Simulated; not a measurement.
# HfMo3: one candidate structure, part 2 of 2

Where does HfMo3 go from the start given, Cu3Au (L1_2) type (Pm-3m, No. 221)?

DFT PBE, scalar-relativistic, plane waves, PAW. Earlier steps stand in the parts before.

## Step 4: Full relaxation

File input.yaml:

```yaml
crystal:
  lattice:
    - [4.1193310137, 0.0, 0.0]
    - [0.0, 4.1193310137, 0.0]
    - [0.0, 0.0, 4.1193310137]
  atoms:
    - { symbol: Hf, position: [0.0, 0.0, 0.0] }
    - { symbol: Mo, position: [0.0, 0.5, 0.5] }
    - { symbol: Mo, position: [0.5, 0.0, 0.5] }
    - { symbol: Mo, position: [0.5, 0.5, 0.0] }
basis:
  ecutwfc: 420
kpoints:
  mp_grid: { grid: [12, 12, 12] }
hamiltonian:
  xc: pbe
scf:
  occupations: { method: gaussian, width: 0.1 }
output:
  forces: true
  stress: true
  eigenvalues: true
relax:
  adjacent_minimum: "off"
  f_tol: 0.01
  max_steps: 80
  cell: { stress_tol: 0.05 }
```

Launch:

```sh
$ dft run input.yaml --threads 1 --pin off --max-ram 2560MiB --backend cpu --events-out ev --progress --plain --runs-dir out
```

The program printed:

```text
Warning: RAYON_NUM_THREADS=1 ignored (pool sized by the plan → 1); use --threads N
Engine: dft, aarch64-unknown-linux-gnu
Pseudopotentials: kind: paw
Pseudopotential: Hf, paw, valence charge 26, recommended cutoff 420 eV (normal), Hf.paw
Pseudopotential: Mo, paw, valence charge 14, recommended cutoff 420 eV (normal), Mo.paw
Functional definition: PBE
  parameter kappa = 0.804
  parameter beta = 0.06672455060314922
  exchange = pbe_x(kappa = kappa, mu = beta*pi^2/3)
  correlation = pbe_c(beta = beta)
Crystal: 4 atoms, lattice volume = 69.900 Å³
Basis set: ecut = 420 eV, 1357 PW (Γ), exchange–correlation on 60×60×60 points (8 copies of the dense FFT grid, shifted against one another)
Bands: 41, of which v1, the nominal top of the filled ones, is band 34 counted from 1 (33 counted from 0)
Symmetry: 48 space group operations
Space group: Pm-3m (ITA 221), of the structure as read, at distance tolerance 4.1e-5 Å
k-points: 84 of 1728
Non-local potential: Hf, projectors of the file, l = 0: 3, l = 1: 2, l = 2: 2, l = 3: 3
Non-local potential: Mo, projectors of the file, l = 0: 3, l = 1: 2, l = 2: 2, l = 3: 1
PAW form: soft (Blöchl's): semilocal exchange-correlation on the pseudo side does not see the compensation charge
PAW one-centre angular grid: Hf, 590 points (default); XC on 64 Gauss nodes
PAW one-centre angular grid: Mo, 590 points (default); XC on 64 Gauss nodes
Initial density: superposition of atomic densities (neutral atoms: chi_scale 0, normalization atom), corrected by the library's trained network
Initial wavefunctions: pseudopotential atomic-orbital guess
Functional: x = pbe(κ = 0.804, μ = 0.2195149727645171), c = pbe(β = 0.06672455060314922)
SCF iter   1: F=—  HF=-30587.674456 eV  |F-HF|=—  |Δ(HF+E_count)|=         —  Δρ=4.56e-3  dr2=1.93e-2  ethr=1.77e-3  ⟨swp⟩=4.6  Hψ=10677  notcnv=0
preconditioner: auto → Kerker (q_TF=auto, 2.716 Å⁻¹)  [metal: Δε(μ)=0.002 eV  Ē_g=7.318 eV  σ=0.100 eV  W_gap=0.01  n_scr=26 (ndim 8)  ℏωp=26.6 eV  f_vac=0.000  D(μ)=7.94/eV (n_scr^D=92)]
SCF iter   2: F=—  HF=-30587.673660 eV  |F-HF|=—  |Δ(HF+E_count)|=   7.96e-4  Δρ=2.20e-3  dr2=4.74e-3  ethr=2.84e-5  ⟨swp⟩=2.0  Hψ=4608  notcnv=0
SCF iter   3: F=—  HF=-30587.672913 eV  |F-HF|=—  |Δ(HF+E_count)|=   7.46e-4  Δρ=3.75e-4  dr2=6.58e-5  ethr=6.97e-6  ⟨swp⟩=2.0  Hψ=4243  notcnv=0
SCF iter   4: F=—  HF=-30587.672883 eV  |F-HF|=—  |Δ(HF+E_count)|=   3.04e-5  Δρ=1.81e-4  dr2=2.01e-5  ethr=9.68e-8  ⟨swp⟩=2.0  Hψ=6190  notcnv=0
SCF iter   5: F=—  HF=-30587.672871 eV  |F-HF|=—  |Δ(HF+E_count)|=   1.23e-5  Δρ=6.42e-5  dr2=3.31e-6  ethr=2.96e-8  ⟨swp⟩=2.0  Hψ=4491  notcnv=0
SCF iter   6: F=—  HF=-30587.672870 eV  |F-HF|=—  |Δ(HF+E_count)|=   2.68e-7  Δρ=1.54e-5  dr2=1.93e-7  ethr=4.87e-9  ⟨swp⟩=2.0  Hψ=4036  notcnv=0
SCF iter   7: F=-30587.672870 eV  HF=-30587.672870 eV  |F-HF|=9.09e-9  |Δ(HF+E_count)|=   5.20e-8  Δρ=3.36e-6  dr2=8.60e-9  ethr=1.47e-10  ⟨swp⟩=6.5  Hψ=11511  notcnv=0
the search or the solves at the SCF's close seem to have found levels that the self-consistency loop had missed (the run counts 2). By its estimate they hold under 1e-12 electrons; where the run keeps them, the occupations were computed again with them
SCF 1 converged in 7 iterations: F = -30587.672870 eV  dr2 = 8.60e-9
relax step   1: F+E_penalty+E_count = -30587.67287019 eV  Δ(F+E_penalty+E_count) = +0.000e0 eV  max|allowed force component| = 3.497e-29 eV/Å  Δτ_max = 0.0000 Å  P = -0.440 GPa  Ω = 69.900 Å³  (7 SCF iters, dr2 threshold 1.00e-7 eV, accepted)
Crystal: 4 atoms, lattice volume = 69.250 Å³
Initial density: handed on by an earlier stage of this run
Initial wavefunctions: those handed on with the density
iter 1 solved again at ethr=6.94e-6 eV; its pass at ethr=3.10e-3 eV (dr2=4.72e-3 eV) is discarded
SCF iter   1: F=—  HF=-30587.671987 eV  |F-HF|=—  |Δ(HF+E_count)|=         —  Δρ=1.50e-3  dr2=4.41e-3  ethr=6.94e-6  ⟨swp⟩=2.1  Hψ=13903  notcnv=0
preconditioner: auto → Kerker (q_TF=auto, 2.720 Å⁻¹)  [metal: Δε(μ)=0.003 eV  Ē_g=7.354 eV  σ=0.100 eV  W_gap=0.02  n_scr=26 (ndim 8)  ℏωp=26.8 eV  f_vac=0.000  D(μ)=7.88/eV (n_scr^D=92)]
SCF iter   2: F=—  HF=-30587.671462 eV  |F-HF|=—  |Δ(HF+E_count)|=   5.24e-4  Δρ=7.72e-4  dr2=1.17e-3  ethr=6.48e-6  ⟨swp⟩=1.7  Hψ=3625  notcnv=0
SCF iter   3: F=—  HF=-30587.671270 eV  |F-HF|=—  |Δ(HF+E_count)|=   1.92e-4  Δρ=1.76e-4  dr2=4.49e-5  ethr=1.73e-6  ⟨swp⟩=2.0  Hψ=4912  notcnv=0
SCF iter   4: F=—  HF=-30587.671230 eV  |F-HF|=—  |Δ(HF+E_count)|=   3.97e-5  Δρ=8.31e-5  dr2=5.00e-6  ethr=6.60e-8  ⟨swp⟩=2.0  Hψ=6277  notcnv=0
SCF iter   5: F=—  HF=-30587.671231 eV  |F-HF|=—  |Δ(HF+E_count)|=   8.59e-7  Δρ=2.38e-5  dr2=2.49e-7  ethr=7.36e-9  ⟨swp⟩=2.0  Hψ=6314  notcnv=0
SCF iter   6: F=-30587.671231 eV  HF=-30587.671231 eV  |F-HF|=3.09e-8  |Δ(HF+E_count)|=   1.38e-7  Δρ=5.56e-6  dr2=5.06e-8  ethr=3.65e-10  ⟨swp⟩=4.6  Hψ=10910  notcnv=0
SCF 2 converged in 6 iterations: F = -30587.671231 eV  dr2 = 5.06e-8
relax step   2: F+E_penalty+E_count = -30587.67123104 eV  Δ(F+E_penalty+E_count) = +1.639e-3 eV  max|allowed force component| = 1.002e-28 eV/Å  Δτ_max = 0.0000 Å  P = +1.353 GPa  Ω = 69.250 Å³  energy of the carried Pulay correction = +1.871e-4 eV  (6 SCF iters, dr2 threshold 4.00e-7 eV, rejected (line search))
Crystal: 4 atoms, lattice volume = 69.740 Å³
iter 1 solved again at ethr=3.90e-6 eV; its pass at ethr=3.10e-3 eV (dr2=2.65e-3 eV) is discarded
SCF iter   1: F=—  HF=-30587.673575 eV  |F-HF|=—  |Δ(HF+E_count)|=         —  Δρ=1.12e-3  dr2=2.51e-3  ethr=3.90e-6  ⟨swp⟩=2.1  Hψ=13685  notcnv=0
preconditioner: auto → Kerker (q_TF=auto, 2.717 Å⁻¹)  [metal: Δε(μ)=0.002 eV  Ē_g=7.306 eV  σ=0.100 eV  W_gap=0.01  n_scr=26 (ndim 8)  ℏωp=26.7 eV  f_vac=0.000  D(μ)=7.94/eV (n_scr^D=92)]
SCF iter   2: F=—  HF=-30587.673273 eV  |F-HF|=—  |Δ(HF+E_count)|=   3.02e-4  Δρ=5.79e-4  dr2=6.68e-4  ethr=3.68e-6  ⟨swp⟩=1.8  Hψ=3634  notcnv=0
SCF iter   3: F=—  HF=-30587.673165 eV  |F-HF|=—  |Δ(HF+E_count)|=   1.08e-4  Δρ=1.31e-4  dr2=2.38e-5  ethr=9.82e-7  ⟨swp⟩=2.0  Hψ=4926  notcnv=0
SCF iter   4: F=—  HF=-30587.673140 eV  |F-HF|=—  |Δ(HF+E_count)|=   2.54e-5  Δρ=6.31e-5  dr2=2.64e-6  ethr=3.50e-8  ⟨swp⟩=2.0  Hψ=6284  notcnv=0
SCF iter   5: F=—  HF=-30587.673140 eV  |F-HF|=—  |Δ(HF+E_count)|=   1.08e-7  Δρ=1.66e-5  dr2=9.79e-8  ethr=3.88e-9  ⟨swp⟩=2.0  Hψ=6315  notcnv=0
SCF iter   6: F=—  HF=-30587.673140 eV  |F-HF|=—  |Δ(HF+E_count)|=   7.51e-8  Δρ=3.31e-6  dr2=1.56e-8  ethr=1.44e-10  ⟨swp⟩=2.0  Hψ=4952  notcnv=0
SCF iter   7: F=—  HF=-30587.673140 eV  |F-HF|=—  |Δ(HF+E_count)|=   3.86e-9  Δρ=9.81e-7  dr2=1.02e-9  ethr=2.30e-11  ⟨swp⟩=2.0  Hψ=6296  notcnv=0
SCF iter   8: F=-30587.673140 eV  HF=-30587.673140 eV  |F-HF|=7.28e-12  |Δ(HF+E_count)|=  2.11e-10  Δρ=2.10e-7  dr2=2.70e-11  ethr=1.00e-12  ⟨swp⟩=3.0  Hψ=14123  notcnv=0
the search or the solves at the SCF's close seem to have found levels that the self-consistency loop had missed (the run counts 1). By its estimate they hold under 1e-12 electrons; where the run keeps them, the occupations were computed again with them
SCF 3 converged in 8 iterations: F = -30587.673140 eV  dr2 = 2.70e-11
relax step   3: F+E_penalty+E_count = -30587.67313967 eV  Δ(F+E_penalty+E_count) = -2.695e-4 eV  max|allowed force component| = 2.551e-29 eV/Å  Δτ_max = 0.0000 Å  P = -0.005 GPa  Ω = 69.740 Å³  energy of the carried Pulay correction = +4.607e-5 eV  (8 SCF iters, accepted)
Initial wavefunctions: pseudopotential atomic-orbital guess (no wavefunctions were taken with the density)
iter 1 solved again at ethr=1.32e-8 eV; its pass at ethr=3.10e-3 eV (dr2=8.97e-6 eV) is discarded
SCF iter   1: F=—  HF=-30587.673101 eV  |F-HF|=—  |Δ(HF+E_count)|=         —  Δρ=4.24e-6  dr2=1.78e-9  ethr=1.32e-8  ⟨swp⟩=3.2  Hψ=20340  notcnv=0
preconditioner: auto → Kerker (q_TF=auto, 2.717 Å⁻¹)  [metal: Δε(μ)=0.001 eV  Ē_g=7.320 eV  σ=0.100 eV  W_gap=0.01  n_scr=26 (ndim 8)  ℏωp=26.7 eV  f_vac=0.000  D(μ)=7.94/eV (n_scr^D=92)]
SCF iter   2: F=—  HF=-30587.673094 eV  |F-HF|=—  |Δ(HF+E_count)|=   7.29e-6  Δρ=2.63e-6  dr2=1.27e-9  ethr=2.62e-12  ⟨swp⟩=3.0  Hψ=8050  notcnv=0
SCF iter   3: F=—  HF=-30587.673094 eV  |F-HF|=—  |Δ(HF+E_count)|=  4.37e-11  Δρ=1.50e-6  dr2=2.97e-10  ethr=1.87e-12  ⟨swp⟩=2.0  Hψ=4996  notcnv=0
iter 4 did not close the SCF: its close was put off for the readings that it lacked (scf_convergence_deferred on its scf_iter line)
SCF iter   4: F=-30587.673094 eV  HF=-30587.673094 eV  |F-HF|=1.46e-11  |Δ(HF+E_count)|=  1.02e-10  Δρ=4.02e-7  dr2=2.17e-11  ethr=1.00e-12  ⟨swp⟩=1.0  Hψ=3478  notcnv=0
iter 5 did not close the SCF: its close was put off for the readings that it lacked (scf_convergence_deferred on its scf_iter line)
SCF iter   5: F=-30587.673094 eV  HF=-30587.673094 eV  |F-HF|=0.00e0  |Δ(HF+E_count)|=  1.46e-11  Δρ=8.29e-8  dr2=1.04e-12  ethr=1.00e-12  ⟨swp⟩=1.0  Hψ=3444  notcnv=0
iter 6 did not close the SCF: its close was put off for the readings that it lacked (scf_convergence_deferred on its scf_iter line)
SCF iter   6: F=-30587.673094 eV  HF=-30587.673094 eV  |F-HF|=3.64e-12  |Δ(HF+E_count)|=    0.00e0  Δρ=1.29e-8  dr2=4.75e-14  ethr=1.00e-12  ⟨swp⟩=1.0  Hψ=3444  notcnv=0
iter 7 did not close the SCF: its close was put off for the readings that it lacked (scf_convergence_deferred on its scf_iter line)
SCF iter   7: F=-30587.673094 eV  HF=-30587.673094 eV  |F-HF|=7.28e-12  |Δ(HF+E_count)|=    0.00e0  Δρ=2.21e-9  dr2=3.57e-15  ethr=1.00e-12  ⟨swp⟩=1.0  Hψ=3444  notcnv=0
SCF iter   8: F=-30587.673094 eV  HF=-30587.673094 eV  |F-HF|=3.64e-12  |Δ(HF+E_count)|=    0.00e0  Δρ=7.52e-10  dr2=4.58e-16  ethr=1.00e-12  ⟨swp⟩=1.2  Hψ=7257  notcnv=0
SCF 4 converged in 8 iterations: F = -30587.673094 eV  dr2 = 4.58e-16
relax step   4: F+E_penalty+E_count = -30587.67309366 eV  Δ(F+E_penalty+E_count) = +4.602e-5 eV  max|allowed force component| = 1.065e-29 eV/Å  Δτ_max = 0.0000 Å  P = -0.004 GPa  Ω = 69.740 Å³  stress off target by 4.40e-3 GPa  SCF on the basis re-selected at this cell (its energy is not comparable with the rows above)  (8 SCF iters)
basis re-selected at this cell: Δ(F+E_penalty+E_count) = +4.602e-5 eV, ΔP = +0.000 GPa vs the last step (what re-selecting the basis moved, of the pressure what is left beyond the Pulay correction that the steps carried, after the strain that the cell walked since its last selection, with what the two solves' SCF thresholds leave and, on support functions, any second-order correction that the steps lacked; it is no measure of the basis error at this ecutwfc). This SCF's stress stands 4.40e-3 GPa from its target on what of the cell is left free (relax.cell.stress_tol is 5.00e-2 GPa) and its largest allowed force component is 1.06e-29 eV/Å (relax.f_tol is 1.00e-2 eV/Å): within both
SCF converged after 8 iterations
Free energy (F): -30587.673094 eV
Harris-Foulkes:  -30587.673094 eV  (|F-HF|=3.64e-12)
Internal energy: -30587.633371 eV  (E = F + TS)
E sigma→0 (E₀):  -30587.653232 eV
Entropy (-TS):   -0.039723 eV (-9.931 meV/atom)
Fermi energy:    20.137412 eV
--- Per-component energies (eV) ---
  E_band       = -123.843555
  E_kinetic    = 1747.151958
  E_local      = -7791.523625  (includes V_loc(G=0)·N_el)
  E_nonlocal   = -812.981746
  E_hartree    = 3349.427462
  E_xc         = -849.808549
  E_vxc        = -952.145565  (∫ρ·V_xc dr)
  E_paw        = -16533.253298  (= ΣΔE_a)
  E_vpaw       = 986.800372  (= ΣTr[D̂ρ^β])
  E_aug_tail   = 0.000127  (compensation charges beyond the density's cutoff)
  E_ewald      = -9696.645699
  E_smearing   = -0.039723  (= −TS)
  E_closure    = 0.000000  (closes the sum)
  Σ components = -30587.673094   (vs F -30587.673094, Δ=0.00e0)
--- Forces (eV/Å), atoms counted from 1 ---
  atom   1  Hf     0.00000000     0.00000000    -0.00000000
  atom   2  Mo     0.00000000     0.00000000    -0.00000000
  atom   3  Mo     0.00000000    -0.00000000     0.00000000
  atom   4  Mo     0.00000000     0.00000000     0.00000000
  max |Σ_I F_I| component: 3.60e-29 eV/Å
--- Stress (GPa, compression-positive) ---
       -0.004401       0.000000      -0.000000
        0.000000      -0.004401      -0.000000
       -0.000000      -0.000000      -0.004401
  P = ⅓ Tr σ = -0.0044 GPa (-0.044 kbar)
--- Band table (eV; the first three rows and the last of 84) ---
  k-point 0: bands = ["-41.0656", "-40.5011", "-40.3593", "-40.3593", "-14.8844", "-14.8844", "-14.8844", "-14.4509", "-14.4509", "-14.4509", "-14.2021", "-14.2021", "-14.2021", "-9.7420", "-9.7420", "-9.7420", "8.9964", "8.9964", "8.9964", "8.9974", "8.9974", "8.9974", "9.0044", "13.2480", "15.6037", "15.7095", "15.7095", "16.4154", "16.4154", "16.4154", "19.8512", "19.8512", "19.8512", "22.2419", "22.2419", "23.6172", "23.8024", "23.8024", "23.8024", "24.2039", "24.2039"]
  k-point 1: bands = ["-41.0648", "-40.4996", "-40.3618", "-40.3593", "-14.8772", "-14.8772", "-14.8732", "-14.4531", "-14.4531", "-14.4519", "-14.2137", "-14.2067", "-14.2067", "-9.7476", "-9.7439", "-9.7439", "8.9958", "8.9962", "8.9962", "8.9967", "8.9974", "8.9974", "9.0042", "13.3406", "15.6640", "15.7682", "15.7845", "16.4576", "16.4816", "16.4816", "19.7686", "19.8984", "19.8984", "22.1423", "22.2597", "23.0961", "23.0961", "23.5011", "23.5078", "24.2042", "24.6387"]
  k-point 2: bands = ["-41.0625", "-40.4950", "-40.3687", "-40.3592", "-14.8565", "-14.8565", "-14.8401", "-14.4605", "-14.4605", "-14.4547", "-14.2479", "-14.2191", "-14.2191", "-9.7628", "-9.7492", "-9.7492", "8.9944", "8.9947", "8.9956", "8.9956", "8.9973", "8.9973", "9.0035", "13.6121", "15.8193", "15.9494", "16.0021", "16.5826", "16.6784", "16.6784", "19.5358", "20.0341", "20.0341", "21.8558", "22.1734", "22.1734", "22.3052", "22.7655", "23.1830", "24.2053", "24.6251"]
  k-point 83: bands = ["-41.0471", "-40.4116", "-40.4116", "-40.4116", "-15.0747", "-14.8597", "-14.8597", "-14.8597", "-14.2223", "-14.2223", "-14.2223", "-14.2082", "-14.2082", "-9.7429", "-9.7429", "-9.7429", "8.9928", "8.9928", "8.9928", "8.9983", "8.9983", "8.9983", "9.0029", "15.5457", "15.9516", "15.9516", "15.9516", "19.2531", "19.2531", "19.2531", "19.7292", "19.7292", "19.7292", "20.1882", "20.1882", "21.3215", "21.5312", "21.5312", "21.5312", "23.6734", "23.6734"]
--- Relaxed structure (3 steps of the walk, 2 accepted, 1 SCFs on fresh bases) ---
  F+E_penalty+E_count = -30587.67309366 eV   max|allowed force component| = 1.065e-29 eV/Å   (the final SCF, on the basis selected at the relaxed cell)
  cell:  # Å, volume = 69.7397 Å³
    - [4.116171340623194, 6.419766481290786e-35, 6.419766481290786e-35]
    - [6.419766481290786e-35, 4.116171340623194, -8.024708101613482e-36]
    - [6.419766481290786e-35, 0.0, 4.116171340623194]
  atoms:
    - { symbol: Hf, position: [-2.8569487454001043e-47, 3.5435023198760984e-48, -5.093784584821891e-48] }
    - { symbol: Mo, position: [1.2177116019180043e-47, 0.5, 0.5] }
    - { symbol: Mo, position: [0.5, 1.2401628254827788e-47, 0.5] }
    - { symbol: Mo, position: [0.5, 0.5, 6.422653598351546e-48] }
```

It took 54 s on 1 thread of Arm Neoverse V2, shared host; peak memory 0.47 GiB.

Relaxation path:

| step | energy from step 1 (eV/cell) | largest force component (eV/Å) | pressure (GPa) | volume (Å³) |
| --- | --- | --- | --- | --- |
| 1 | 0.0000 | 0.0000 | -0.44 | 69.90 |
| 2 | 0.0016 | 0.0000 | 1.35 | 69.25 |
| 3 | -0.0003 | 0.0000 | 0.00 | 69.74 |
| 4 | -0.0002 | 0.0000 | 0.00 | 69.74 |

Step 1 is the start. Step 4 repeats the geometry before it on a plane-wave basis chosen anew for that cell, so its energy need not be comparable with the rows above. Step 2 was tried and not accepted.

|  | before | after | change |
| --- | --- | --- | --- |
| a (Å) | 4.119 | 4.116 | -0.1 % |
| b (Å) | 4.119 | 4.116 | -0.1 % |
| c (Å) | 4.119 | 4.116 | -0.1 % |
| volume (Å³/atom) | 17.48 | 17.43 | -0.2 % |
| shortest distance (Å) | 2.913 | 2.911 | -0.1 % |
| space group (0.01 Å) | Pm-3m | Pm-3m | same |

Forces and stress were held to the start's 48 operations: a distortion of lower symmetry was not tested.

## Step 5: Results

What follows sums up all 2 parts. Changes of volume or cell count from the first structure of part 1.

Formation energies count from the elements, computed with the same settings in runs not shown here.

```
                          quantity                                                                      value
                              cell  a = 4.116 Å, b = 4.116 Å, c = 4.116 Å, α = 90.00°, β = 90.00°, γ = 90.00°
                       space group                                                            Pm-3m (No. 221)
                            volume                                                              17.43 Å³/atom
                   gap on the mesh                                                               none (metal)
formation energy from the elements                                                             +0.445 eV/atom
```

**Reading.** The space group stayed Pm-3m, and from the first guess the volume went from 15.58 to 17.43 Å³/atom. The formation energy of +0.44 eV/atom is positive, so the elements lie lower than this structure; another structure of the compound can lie lower. Spin-orbit coupling is left out for Hf.
